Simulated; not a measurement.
# Th2Ge (antifluorite): a single-point run

The task is a single-point run on Th2Ge (antifluorite). The structure is shown as the input types it.

Program: an electronic-structure code. Level of theory: DFT PBEsol, scalar-relativistic, plane waves, PAW. These are calculated values, not measurements.

1 further run of the same task is left out (set aside as unsound or not needed).

## (1) The starting structure

Symmetry: Fm-3m, No. 225, cubic system. The conventional cell has a = 7.021 Å, b = 7.021 Å, c = 7.021 Å, α = 90.00°, β = 90.00°, γ = 90.00°. Around Th (site symmetry -43m) lie 4 Ge at 3.04 Å. Around Ge (site symmetry m-3m) lie 8 Th at 3.04 Å.

As a file:

```
Th Ge
1.0
     0.00000    3.51065    3.51065
     3.51065    0.00000    3.51065
     3.51065    3.51065    0.00000
Th Ge
2 1
Direct
  0.25000 0.25000 0.25000
  0.75000 0.75000 0.75000
  0.00000 0.00000 0.00000
```

## (2) The calculation

input.yaml

```yaml
crystal:
  lattice:
    - [0.0, 3.5106499171, 3.5106499171]
    - [3.5106499171, 0.0, 3.5106499171]
    - [3.5106499171, 3.5106499171, 0.0]
  atoms:
    - { symbol: Th, position: [0.25, 0.25, 0.25] }
    - { symbol: Th, position: [0.75, 0.75, 0.75] }
    - { symbol: Ge, position: [0.0, 0.0, 0.0] }
basis:
  ecutwfc: 420
  ecutrho_ratio: 0
kpoints:
  mp_grid: { grid: [8, 8, 8] }
hamiltonian:
  xc: pbesol
scf:
  occupations: { method: gaussian, width: 0.05 }
  max_iter: 100
output:
  forces: true
  stress: true
```

Command:

```bash
$ dft run input.yaml --threads 4 --pin off --max-ram 4096MiB --backend cpu --events-out ev --progress --plain --runs-dir out
```

Log:

```text
Error: invalid value for `basis.ecutrho_ratio`: must be in [1, 1024]; got 0
```

It took 0.15 s on 4 threads of Arm Neoverse V1, shared host; peak memory 0.09 GiB.

## (3) Diagnosis

The run ended at the input check. The line that matters: «invalid value for `basis.ecutrho_ratio`: must be in [1, 1024]; got 0»

In the input, basis.ecutrho_ratio is 0. A value lies outside the range that the key allows.

Fix: set basis.ecutrho_ratio to 4.

## (4) The mended run

Besides the cure, the input differs in scf.max_iter, output requests.

Changes to input.yaml since step 2:

```diff
@@ -11,3 +11,3 @@
   ecutwfc: 420
-  ecutrho_ratio: 0
+  ecutrho_ratio: 4
 kpoints:
@@ -18,3 +18,2 @@
   occupations: { method: gaussian, width: 0.05 }
-  max_iter: 100
 output:
@@ -22 +21,2 @@
   stress: true
+  eigenvalues: true
```

Command:

```bash
$ dft run input.yaml --threads 4 --pin off --max-ram 4096MiB --backend cpu --events-out ev --progress --plain --runs-dir out
```

Excerpt of the output:

```text
[...]
Basis set: ecut = 420 eV, 1687 PW (Γ), exchange–correlation on 72×72×72 points (8 copies of the dense FFT grid, shifted against one another)
[...]
k-points: 29 of 512
[...]
SCF iter   1: F=—  HF=-30366.489033 eV  |F-HF|=—  |Δ(HF+E_count)|=         —  Δρ=2.57e-3  dr2=9.58e-3  ethr=1.77e-3  ⟨swp⟩=5.3  Hψ=2884  notcnv=0
preconditioner: auto → none  [insulator: Δε(μ)=0.080 eV  Ē_g=11.175 eV  σ=0.050 eV  W_gap=0.72  n_scr=14 (ndim 8)  ℏωp=19.6 eV  f_vac=0.000  D(μ)=1.49/eV (n_scr^D=8)  ε∞_Penn≈4.1]
SCF iter   2: F=—  HF=-30366.485074 eV  |F-HF|=—  |Δ(HF+E_count)|=   3.96e-3  Δρ=1.30e-3  dr2=1.95e-3  ethr=2.52e-5  ⟨swp⟩=2.8  Hψ=1593  notcnv=0  defer=1
[...]
SCF iter   5: F=—  HF=-30366.484825 eV  |F-HF|=—  |Δ(HF+E_count)|=   1.13e-6  Δρ=2.79e-5  dr2=2.47e-7  ethr=2.41e-8  ⟨swp⟩=2.0  Hψ=1146  notcnv=0  defer=1
SCF iter   6: F=-30366.484825 eV  HF=-30366.484825 eV  |F-HF|=1.06e-8  |Δ(HF+E_count)|=   2.97e-7  Δρ=7.01e-6  dr2=1.40e-8  ethr=2.63e-10  ⟨swp⟩=7.7  Hψ=3167  notcnv=0
[...]
SCF converged after 6 iterations
Free energy (F): -30366.484825 eV
[...]
E sigma→0 (E₀):  -30366.483937 eV
[...]
Fermi energy:    13.927793 eV
[...]
  P = ⅓ Tr σ = -0.0010 GPa (-0.010 kbar)
[...]
```

It took 1.5 s on 4 threads of Arm Neoverse V1, shared host; peak memory 0.43 GiB.

## (5) Outcome

| quantity | value |
| --- | --- |
| first try | refused |
| cause | value out of range |
| second try | converged, 6 SCF cycles |
| energy (zero set by the potentials) | -30366.4848 eV |
| pressure | 0.00 GPa |
| gap on the mesh | none (metal on this mesh) |
| largest force | 0.000 eV/Å |

In words: The mended input goes through in 6 SCF cycles.
